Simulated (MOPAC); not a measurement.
# PM7 run of C2H7B2N (SMILES BC1BNC1)

What is the vertical ionisation energy of C2H7B2N at PM7? 

The calculation is run with MOPAC 23.2.5.

9 further runs of the same task are left out: 2 that didn't finish, 7 set aside as unsound or not needed.

**1. Starting point**

C2H7B2N: 12 atoms, total charge 0, spin state singlet. SMILES: `BC1BNC1`. The shape was relaxed beforehand at PM7.

Bond lengths: B1–C2 1.537 Å, C2–B3 1.662 Å, B3–N4 1.378 Å, C2–C5 1.561 Å, N4–C5 1.489 Å, B1–H6 1.175 Å, B1–H7 1.176 Å, C2–H8 1.097 Å, B3–H9 1.171 Å, N4–H10 0.985 Å, C5–H11 1.104 Å, C5–H12 1.103 Å. Some angles: B1–C2–B3 109.3°, B1–C2–C5 119.1°, B3–C2–C5 81.5°, C2–B3–N4 92.0°, B3–N4–C5 94.4°, C2–C5–N4 92.1°, B1–C2–H8 114.5°, B3–C2–H8 113.7°, C5–C2–H8 114.1°, C2–B1–H6 124.2°.

**2. The harmonic vibrations at PM7**

Input file c2h7b2n.mop:

```
THERMO(298,398,100) FORCE PM7 AUX(PRECISION=9) THREADS=1


B     -1.295826 +1    -0.931287 +1     0.797337 +1
C     -0.658586 +1     0.296163 +1     0.127581 +1
B      0.839179 +1     0.569604 +1     0.794524 +1
N      1.467487 +1     0.383093 +1    -0.417615 +1
C      0.206183 +1     0.097334 +1    -1.156232 +1
H     -1.108982 +1    -2.040075 +1     0.456406 +1
H     -2.062967 +1    -0.833713 +1     1.683332 +1
H     -1.299607 +1     1.185790 +1     0.102887 +1
H      1.169292 +1     0.838663 +1     1.885856 +1
H      2.359350 +1     0.383754 +1    -0.834797 +1
H     -0.003983 +1     0.825912 +1    -1.958032 +1
H      0.176554 +1    -0.913667 +1    -1.597027 +1
```

Started as:

```console
$ mopac c2h7b2n.mop
```

c2h7b2n.out:

```text
MOPAC v23.2.5
PM7 CALCULATION RESULTS
[...]
           Empirical Formula: C2 H7 N B2  =    12 atoms
      MOLECULAR POINT GROUP   :   C1
[...]
 DIPOLE           X         Y         Z       TOTAL
 POINT-CHG.     0.490    -0.145     0.939     1.070
 HYBRID         0.916    -0.053     0.875     1.268
 SUM            1.406    -0.198     1.814     2.304
          GRADIENT NORM =   0.03773
[...]
          ZERO POINT ENERGY      55.668 KCAL/MOL
[...]
 FREQUENCY           167.89         B  1 -- C  2         +12.9% (229.6%)      0.0%
[...]
 FREQUENCY           252.52         B  1 -- C  2         +18.1% (160.7%)      0.3%
[...]
 FREQUENCY          2692.50         B  3 -- H  9         +94.5% ( 99.8%)    100.0%
[...]
 FREQUENCY          2708.12         C  2 -- H  8         +90.7% ( 96.5%)    100.0%
[...]
 FREQUENCY          2734.84         C  5 -- H 11         +49.5% ( 69.5%)     96.3%
[...]
 FREQUENCY          2837.29         N  4 -- H 10         +97.0% (100.0%)    100.0%
[...]
   TEMP. (K)   PARTITION FUNCTION   H.O.F.    ENTHALPY  HEAT CAPACITY ENTROPY
                                   KCAL/MOL   CAL/MOLE    CAL/K/MOL  CAL/K/MOL
 298.00  VIB.     0.5323D+01                  1787.3887    15.3467     9.3206
         ROT.     0.6411D+05                   888.2803     2.9808    24.9759
         INT.     0.3413D+06                  2675.6690    18.3275    34.2966
         TRA.     0.5267D+27                  1480.4672     4.9680    38.5088
         TOT.                        8.068    4156.1362    23.2955    72.8054
 298.00  VIB.     0.5323D+01                  1787.3887    15.3467     9.3206
         ROT.     0.6411D+05                   888.2803     2.9808    24.9759
[...]
           FORCE CONSTANT IN CARTESIAN COORDINATES (Millidynes/A)
    ATOM   CHEMICAL       X               Y               Z
   NUMBER   SYMBOL  FORCE CONSTANT  FORCE CONSTANT  FORCE CONSTANT
      1       B        6.521888        1.003367        5.856934
      2       C        6.704911        4.458195        5.617442
      3       B        2.642894        5.633604        6.858701
      4       N        4.306371        6.898825        7.605594
      5       C        5.908087        7.124802        6.621113
      6       H        1.543405        0.135607        2.702545
      7       H        1.434765        0.164441        2.779129
      8       H        1.217589        1.661083        2.424830
      9       H        0.340012        2.301580        1.954930
     10       H        1.570004        1.732703        2.304265
[...]
 * JOB ENDED NORMALLY *
[...]
```

Wall time 0.24 s (1 thread of Arm Neoverse N1, shared host).

**3. The doublet cation: the energy at PM7**

Input file mol.mop:

```
PM7 CHARGE=1 1SCF DISP AUX(PRECISION=6) T=10M THREADS=1
C2H7B2N energy

B -1.295826 1 -0.931287 1 0.797337 1
C -0.658586 1 0.296163 1 0.127581 1
B 0.839179 1 0.569604 1 0.794524 1
N 1.467487 1 0.383093 1 -0.417615 1
C 0.206183 1 0.097334 1 -1.156232 1
H -1.108982 1 -2.040075 1 0.456406 1
H -2.062967 1 -0.833713 1 1.683332 1
H -1.299607 1 1.185790 1 0.102887 1
H 1.169292 1 0.838663 1 1.885856 1
H 2.359350 1 0.383754 1 -0.834797 1
H -0.003983 1 0.825912 1 -1.958032 1
H 0.176554 1 -0.913667 1 -1.597027 1
```

Started as:

```console
$ mopac mol.mop
```

mol.out (excerpt; [...] marks lines left out):

```text
MOPAC v23.2.5
PM7 CALCULATION RESULTS
[...]
           Empirical Formula: C2 H7 N B2  =    12 atoms
      MOLECULAR POINT GROUP   :   C1
[...]
     SCF FIELD WAS ACHIEVED
[...]
                              SUM =        234.03113 KCAL/MOL = FINAL HEAT OF FORMATION
          TOTAL ENERGY            =       -629.36110 EV
          ELECTRONIC ENERGY       =      -2361.76703 EV
          CORE-CORE REPULSION     =       1732.40594 EV
          COSMO AREA              =        117.96 SQUARE ANGSTROMS
          COSMO VOLUME            =        105.19 CUBIC ANGSTROMS
          IONIZATION POTENTIAL    =         15.886788 EV
          ALPHA SOMO LUMO (EV)    =        -16.038 -5.637
          BETA  SOMO LUMO (EV)    =        -15.887 -9.325
          NO. OF ALPHA ELECTRONS  =         13
          NO. OF BETA  ELECTRONS  =         12
          MOLECULAR WEIGHT        =         66.7040         POINT GROUP:  C1
[...]
                             CARTESIAN COORDINATES
   1    B       -1.295826000    -0.931287000     0.797337000
[...]
              NET ATOMIC CHARGES AND DIPOLE CONTRIBUTIONS
  ATOM NO.   TYPE          CHARGE      No. of ELECS.   s-Pop       p-Pop
    1          B           0.179834        2.8202     0.78229     2.03787
    2          C          -0.260771        4.2608     1.17152     3.08925
    3          B           0.395108        2.6049     0.74129     1.86361
    4          N          -0.404905        5.4049     1.54455     3.86036
    5          C          -0.128563        4.1286     1.09445     3.03411
    6          H           0.074482        0.9255     0.92552
    7          H           0.079969        0.9200     0.92003
    8          H           0.199958        0.8000     0.80004
    9          H           0.126734        0.8733     0.87327
   10          H           0.340408        0.6596     0.65959
   11          H           0.196562        0.8034     0.80344
   12          H           0.201186        0.7988     0.79881
 DIPOLE           X         Y         Z       TOTAL
 POINT-CHG.    -0.062    -0.181     0.953     0.972
 HYBRID         0.252     0.537    -1.429     1.548
 SUM            0.190     0.356    -0.476     0.624
[...]
                    (S**2)  =    0.755958
[...]
 * JOB ENDED NORMALLY *
[...]
```

It took 0.1 s on 1 thread of Arm Neoverse N1, shared host.

**4. What came out**

At PM7:

| quantity | value |
| --- | --- |
| run 2, PM7: heat of formation | 8.1 kcal/mol |
| run 2, PM7: lowest harmonic wavenumber | 168 cm⁻¹ |
| run 2, PM7: highest harmonic wavenumber | 2837 cm⁻¹ |
| run 2, PM7: zero-point energy | 232.9 kJ/mol |
| doublet cation: total energy | -23.12859 Eh |
| doublet cation: HOMO energy (over α and β) | -15.89 eV |
| doublet cation: LUMO energy (over α and β) | -9.32 eV |
| doublet cation: dispersion energy | -2.34 kJ/mol |
| doublet cation: heat of formation | 234.0 kcal/mol |
| doublet cation: ⟨S²⟩ | 0.756 |
| vertical ionisation energy (to the doublet cation) | 9.799 eV |

In words: Removing an electron at fixed nuclei costs 9.80 eV (945 kJ/mol). All 30 modes (run 2, PM7) are real, so the shape is a minimum at this level.
